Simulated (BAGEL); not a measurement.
**CH5AlFN (SMILES C[NH][AlH][F]) at HF/6-31G(d) (density fitting with qzvpp-jkfit, spherical functions)**

Aim: the energy change on altering one bond length of CH5AlFN at HF/6-31G* (density fitting with qzvpp-jkfit, spherical functions), from 2 runs. 

Program for the calculation: BAGEL 1.2.2.

1 further run of the same task is left out (set aside as unsound or not needed).

## 1. Starting point

CH5AlFN: 9 atoms, total charge 0, spin state singlet. As SMILES, `C[NH][AlH][F]`. Geometry: relaxed at PBE0-D4/def2-TZVP. This is one conformer, not always the lowest.

Bond lengths: C1–N2 1.448 Å, N2–Al3 1.758 Å, Al3–F4 1.652 Å, C1–H5 1.096 Å, C1–H6 1.093 Å, C1–H7 1.096 Å, N2–H8 1.009 Å, Al3–H9 1.571 Å. Some angles: C1–N2–Al3 127.2°, N2–Al3–F4 117.9°, C1–N2–H8 112.3°, Al3–N2–H8 120.5°, N2–C1–H5 112.3°, N2–C1–H6 110.0°, N2–C1–H7 112.3°, N2–Al3–H9 122.1°, F4–Al3–H9 120.1°, H5–C1–H6 107.1°.

## 2. The energy at HF/6-31G(d) (density fitting with qzvpp-jkfit, spherical functions)

The input, input.json:

```json
{ "bagel" : [

{
  "title" : "molecule",
  "basis" : "6-31gs.json",
  "df_basis" : "qzvpp-jkfit",
  "angstrom" : "true",
  "geometry" : [
    { "atom" : "C", "xyz" : [      -0.498500,       0.834500,      -0.836100 ] },
    { "atom" : "N", "xyz" : [      -0.009500,      -0.442400,      -0.359300 ] },
    { "atom" : "Al", "xyz" : [       0.650300,      -0.801700,       1.230200 ] },
    { "atom" : "F", "xyz" : [       1.143100,      -2.349500,       1.529300 ] },
    { "atom" : "H", "xyz" : [      -1.557500,       0.796500,      -1.116400 ] },
    { "atom" : "H", "xyz" : [      -0.401400,       1.589000,      -0.050800 ] },
    { "atom" : "H", "xyz" : [       0.064700,       1.198400,      -1.703100 ] },
    { "atom" : "H", "xyz" : [      -0.081000,      -1.165900,      -1.058800 ] },
    { "atom" : "H", "xyz" : [       0.778300,       0.294800,       2.347800 ] }
  ]
},

{ "title" : "hf" },

{ "title" : "print", "file" : "orbitals.molden", "orbitals" : "true" }

]}
```

The basis set 6-31G* is read from a file made from the Basis Set Exchange's data (not shown).

Run with:

```console
$ BAGEL_NUM_THREADS=1 BAGEL input.json > input.out
```

Standard output:

```text
* using 1 threads per process

  ===============================================================
  ===============================================================

  *** Geometry ***

  { "atom" : "C", "xyz" : [     -0.942028,      1.576976,     -1.580000 ] },
  { "atom" : "N", "xyz" : [     -0.017952,     -0.836015,     -0.678979 ] },
  { "atom" : "Al", "xyz" : [      1.228889,     -1.514993,      2.324741 ] },
  { "atom" : "F", "xyz" : [      2.160146,     -4.439912,      2.889958 ] },
  { "atom" : "H", "xyz" : [     -2.943248,      1.505167,     -2.109690 ] },
  { "atom" : "H", "xyz" : [     -0.758536,      3.002775,     -0.095998 ] },
  { "atom" : "H", "xyz" : [      0.122265,      2.264648,     -3.218393 ] },
  { "atom" : "H", "xyz" : [     -0.153068,     -2.203232,     -2.000842 ] },
  { "atom" : "H", "xyz" : [      1.470774,      0.557091,      4.436699 ] },

  Number of auxiliary basis functions:      447

  Since a DF basis is specified, we compute 2- and 3-index integrals:
    o Being stored without compression. Storage requirement is 0.018 GB

  Number of basis functions:       70
  Number of electrons      :       40

    * METHOD: MOLECULE                             0.18

  *** RHF ***

  === Nuclear Repulsion ===
   155.7231242764

      * DIIS with orbital gradients will be used.

  === RHF iteration (6-31gs.json) ===
      0       -436.37990431          0.02710209           0.05
      1       -436.56304258          0.01712644           0.05
      2       -436.66166866          0.00159938           0.05
      3       -436.66303769          0.00021282           0.05
      4       -436.66306390          0.00006024           0.05
      5       -436.66306616          0.00001824           0.05
      6       -436.66306641          0.00000659           0.05
      7       -436.66306645          0.00000206           0.05
      8       -436.66306645          0.00000099           0.05
      9       -436.66306645          0.00000021           0.05
     10       -436.66306645          0.00000007           0.05
     11       -436.66306645          0.00000003           0.05
     12       -436.66306645          0.00000001           0.05
    * SCF iteration converged.

    * Permanent dipole moment:
           (    0.320143,    -0.539453,     0.517044) a.u.

    * METHOD: HF                                   0.75

    * METHOD: PRINT                                0.01

  ===============================================================
```

It took 1.1 s on 1 thread of Arm Neoverse V2, shared host; peak memory 0.094 GiB.

## 3. The distorted shape at the same level

The input, calc.json:

```json
{ "bagel": [

{
  "title": "molecule",
  "basis": "6-31gs.json",
  "df_basis": "qzvpp-jkfit",
  "angstrom": true,
  "geometry": [
    { "atom": "C", "xyz": [      -0.572416,       1.066656,      -0.880962 ] },
    { "atom": "N", "xyz": [      -0.083416,      -0.210244,      -0.404162 ] },
    { "atom": "Al", "xyz": [       0.576384,      -0.569544,       1.185338 ] },
    { "atom": "F", "xyz": [       1.143100,      -2.349500,       1.529300 ] },
    { "atom": "H", "xyz": [      -1.631416,       1.028656,      -1.161262 ] },
    { "atom": "H", "xyz": [      -0.475316,       1.821156,      -0.095662 ] },
    { "atom": "H", "xyz": [      -0.009216,       1.430556,      -1.747962 ] },
    { "atom": "H", "xyz": [      -0.154916,      -0.933744,      -1.103662 ] },
    { "atom": "H", "xyz": [       0.704384,       0.526956,       2.302938 ] }
  ]
},

{ "title": "hf" },

{ "title": "print", "file": "orbitals.molden", "orbitals": true }

]}
```

The basis set 6-31G* is read from a file made from the Basis Set Exchange's data (not shown).

Run with:

```console
$ BAGEL_NUM_THREADS=1 BAGEL calc.json > calc.out
```

Standard output:

```text
* using 1 threads per process

  ===============================================================
  ===============================================================

  *** Geometry ***

  { "atom" : "C", "xyz" : [     -1.081709,      2.015688,     -1.664777 ] },
  { "atom" : "N", "xyz" : [     -0.157633,     -0.397304,     -0.763755 ] },
  { "atom" : "Al", "xyz" : [      1.089208,     -1.076282,      2.239964 ] },
  { "atom" : "F", "xyz" : [      2.160146,     -4.439912,      2.889958 ] },
  { "atom" : "H", "xyz" : [     -3.082929,      1.943878,     -2.194467 ] },
  { "atom" : "H", "xyz" : [     -0.898217,      3.441486,     -0.180775 ] },
  { "atom" : "H", "xyz" : [     -0.017416,      2.703359,     -3.303169 ] },
  { "atom" : "H", "xyz" : [     -0.292749,     -1.764520,     -2.085619 ] },
  { "atom" : "H", "xyz" : [      1.331093,      0.995803,      4.351922 ] },

  Number of auxiliary basis functions:      447

  Since a DF basis is specified, we compute 2- and 3-index integrals:
    o Being stored without compression. Storage requirement is 0.018 GB

  Number of basis functions:       70
  Number of electrons      :       40

    * METHOD: MOLECULE                             0.18

  *** RHF ***

  === Nuclear Repulsion ===
   149.3915268059

      * DIIS with orbital gradients will be used.

  === RHF iteration (6-31gs.json) ===
      0       -436.33299005          0.02754794           0.05
      1       -436.51829406          0.01830045           0.05
      2       -436.63484339          0.00176412           0.05
      3       -436.63652989          0.00042189           0.05
      4       -436.63660910          0.00015321           0.05
      5       -436.63662193          0.00003648           0.05
      6       -436.63662330          0.00001344           0.05
      7       -436.63662348          0.00000381           0.05
      8       -436.63662350          0.00000129           0.05
      9       -436.63662350          0.00000043           0.05
     10       -436.63662350          0.00000019           0.05
     11       -436.63662350          0.00000006           0.05
     12       -436.63662350          0.00000003           0.05
     13       -436.63662350          0.00000001           0.05
    * SCF iteration converged.

    * Permanent dipole moment:
           (    0.468694,    -0.978013,     0.626630) a.u.

    * METHOD: HF                                   0.80

    * METHOD: PRINT                                0.01

  ===============================================================
```

It took 1.2 s on 1 thread of Arm Neoverse V2, shared host; peak memory 0.094 GiB.

## 4. What came out

Level: HF/6-31G* (density fitting with qzvpp-jkfit, spherical functions).

| quantity | value |
| --- | --- |
| first shape: total energy | -436.66307 Eh |
| first shape: dipole moment | 2.07 D |
| first shape: HOMO energy | -10.19 eV |
| first shape: LUMO energy | 2.56 eV |
| first shape: HOMO–LUMO gap | 12.75 eV |
| distorted shape: total energy | -436.63662 Eh |
| distorted shape: dipole moment | 3.18 D |
| distorted shape: HOMO energy | -10.45 eV |
| distorted shape: LUMO energy | 2.24 eV |
| distorted shape: HOMO–LUMO gap | 12.69 eV |
| energy change with the Al3–F4 bond stretched from 1.652 to 1.899 Å | 0.720 eV |

**Reading.** With the Al3–F4 bond stretched from 1.652 to 1.899 Å the energy rises by 0.72 eV (16.6 kcal/mol). The first shape isn't relaxed at this level, so the change isn't measured from a minimum.
